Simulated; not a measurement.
# TaTe: one candidate structure, part 4 of 4

Aim: relax TaTe from this start, litharge type (P4/nmm, No. 129), and see where it ends.

DFT PBE, scalar-relativistic, plane waves, PAW.

### 5 The relaxation (candidate A)


File input.yaml:

```yaml
crystal:
  lattice:
    - [3.4184670918, 0.0, 0.0]
    - [0.0, 3.4184670918, 0.0]
    - [0.0, 0.0, 3.4184670918]
  atoms:
    - { symbol: Ta, position: [0.5, 0.5, 0.5] }
    - { symbol: Te, position: [0.0, 0.0, 0.0] }
basis:
  ecutwfc: 420
kpoints:
  mp_grid: { grid: [16, 16, 16] }
hamiltonian:
  xc: pbe
scf:
  occupations: { method: gaussian, width: 0.1 }
output:
  forces: true
  stress: true
  eigenvalues: true
relax:
  adjacent_minimum: "off"
  f_tol: 0.01
  max_steps: 80
  cell: { stress_tol: 0.05 }
```

Run with:

```
dft run input.yaml --threads 1 --pin off --max-ram 2560MiB --backend cpu --events-out ev --progress --plain --runs-dir out
```

The program printed, shortened:

```text
Warning: RAYON_NUM_THREADS=1 ignored (pool sized by the plan → 1); use --threads N
[...]
Pseudopotentials: kind: paw
Pseudopotential: Ta, paw, valence charge 13, recommended cutoff 420 eV (normal), Ta.paw
Pseudopotential: Te, paw, valence charge 16, recommended cutoff 420 eV (normal), Te.paw
Functional definition: PBE
[...]
Crystal: 2 atoms, lattice volume = 39.948 Å³
[...]
  F+E_penalty+E_count = -16911.80140562 eV   max|allowed force component| = 2.153e-30 eV/Å   (the final SCF, on the basis selected at the relaxed cell)
  cell:  # Å, volume = 40.0050 Å³
    - [3.4200952620786205, 6.419766481290786e-35, 6.419766481290786e-35]
    - [6.419766481290786e-35, 3.4200952620786205, -6.419766481290786e-35]
    - [6.419766481290786e-35, -6.419766481290786e-35, 3.4200952620786205]
  atoms:
    - { symbol: Ta, position: [0.5, 0.5, 0.5] }
    - { symbol: Te, position: [-8.540002645277774e-48, 7.839455553282331e-49, 5.337501653298609e-49] }
```

Run time: 14 s. Hardware: 1 thread of Intel Xeon 6975P-C (Granite Rapids), shared host; peak memory 0.47 GiB.

The steps of the relaxation:

| step | E - E(step 1) (eV/cell) | largest force component (eV/Å) | pressure (GPa) | volume (Å³) |
| --- | --- | --- | --- | --- |
| 1 | 0.0000 | 0.0000 | 0.21 | 39.95 |
| 2 | 0.0002 | 0.0000 | -0.44 | 40.13 |
| 3 | 0.0000 | 0.0000 | 0.00 | 40.01 |
| 4 | 0.0000 | 0.0000 | 0.00 | 40.01 |

Step 1 is the start. Step 4 repeats the geometry before it on a plane-wave basis chosen anew for that cell, so its energy need not be comparable with the rows above. Step 2 was tried and not accepted.

|  | before | after | change |
| --- | --- | --- | --- |
| a (Å) | 3.418 | 3.420 | 0.0 % |
| b (Å) | 3.418 | 3.420 | 0.0 % |
| c (Å) | 3.418 | 3.420 | 0.0 % |
| volume (Å³/atom) | 19.97 | 20.00 | +0.1 % |
| shortest distance (Å) | 2.960 | 2.962 | 0.0 % |
| space group (0.01 Å) | Pm-3m | Pm-3m | same |

Forces and stress were held to the start's 48 operations: a distortion of lower symmetry was not tested.

### 6 Changed: mp_grid.grid [20, 20, 20], hubbard.sites [{species: Ta, l: d, u_eff: 3.0}], hubbard.double_counting fll

Edit input.yaml of step 5 so:

```diff
@@ -11,5 +11,6 @@
 kpoints:
-  mp_grid: { grid: [16, 16, 16] }
+  mp_grid: { grid: [20, 20, 20] }
 hamiltonian:
   xc: pbe
+  hubbard: { sites: [{ species: Ta, l: d, u_eff: 3.0 }], double_counting: fll }
 scf:
@@ -18,4 +19,4 @@
   forces: true
+  eigenvalues: true
   stress: true
-  eigenvalues: true
 relax:
```

Run with:

```
dft run input.yaml --threads 1 --pin off --max-ram 2560MiB --backend cpu --events-out ev --progress --plain --runs-dir out
```

The program printed, shortened:

```text
Warning: RAYON_NUM_THREADS=1 ignored (pool sized by the plan → 1); use --threads N
Ta: projections on atomic orbitals take those of the free atom [Kr 4d10 4f14] 5s2 5p6 5d3 6s2, of charge +0.00 (hamiltonian.pseudopotentials.projection_atoms); the dataset's partial waves leave at most 6.0e-5 of an orbital's norm unspanned inside its sphere
[...]
  cell:  # Å, volume = 40.7973 Å³
    - [3.4425258895133166, 2.6481536735324493e-34, 3.611118645726067e-35]
    - [8.024708101613482e-36, 3.4425258895133166, 3.209883240645393e-35]
    - [3.611118645726067e-35, 3.209883240645393e-35, 3.4425258895133166]
  atoms:
    - { symbol: Ta, position: [0.49999999999999994, 0.49999999999999994, 0.49999999999999994] }
    - { symbol: Te, position: [-1.7080005290555548e-47, -4.003126239973957e-49, 1.6012504959895828e-48] }
```

Run time: 47 s. Hardware: 1 thread of Intel Xeon 6975P-C (Granite Rapids), shared host; peak memory 0.61 GiB.

| run | ending | energy change | pressure (GPa) | gap (eV) | force (eV/Å) | cycles | time |
| --- | --- | --- | --- | --- | --- | --- | --- |
| step 5 | converged | 0 | 0.0 | 0.00 | 0.00 | - | 14 s |
| variant | converged | +1.77 eV/atom (U changed: no physical gain or loss) | 0.0 | 0.00 | 0.00 | - | 47 s |

Changing the k-point mesh and Hubbard U moves the energy by +1.77 eV/atom, and the final volume goes from 40.01 to 40.80 Å³. The U term adds an energy of its own, so the shift says nothing about which run is better. Cost: 47 s against 14 s.

### 7 Results

What follows sums up all 4 parts. Changes of volume or cell count from the first structure of part 1.

Formation energies count from the elements, computed with the same settings in runs not shown here.

Rows marked E are candidates relaxed earlier by the same steps.

```
candidate                               start  space group at the end  atoms  volume (Å³/atom)  energy above the lowest (meV/atom)  gap on the mesh (eV)  formation energy (eV/atom)
       E2  CuAu (L1_0) type (P4/mmm, No. 123)                   Pm-3m      2             20.00                                 0.0                  0.00                      +0.207
        A     litharge type (P4/nmm, No. 129)                   Pm-3m      2             20.00                                 0.0                  0.00                      +0.207
       E1     rock salt type (Fm-3m, No. 225)                   Fm-3m      2             23.14                               598.2                  0.00                      +0.805
```

In words: E2 and A end within 0.1 meV/atom of each other in the same space group, most likely the same structure. Other structures, not tried here, may lie lower. Candidate A ended in another space group than at the start: P4/nmm to Pm-3m. The lowest formation energy here, +0.21 eV/atom, is positive, so the elements lie lower than the structures tried; another structure of the compound can lie lower. The runs treat Ta, Te without spin-orbit coupling.
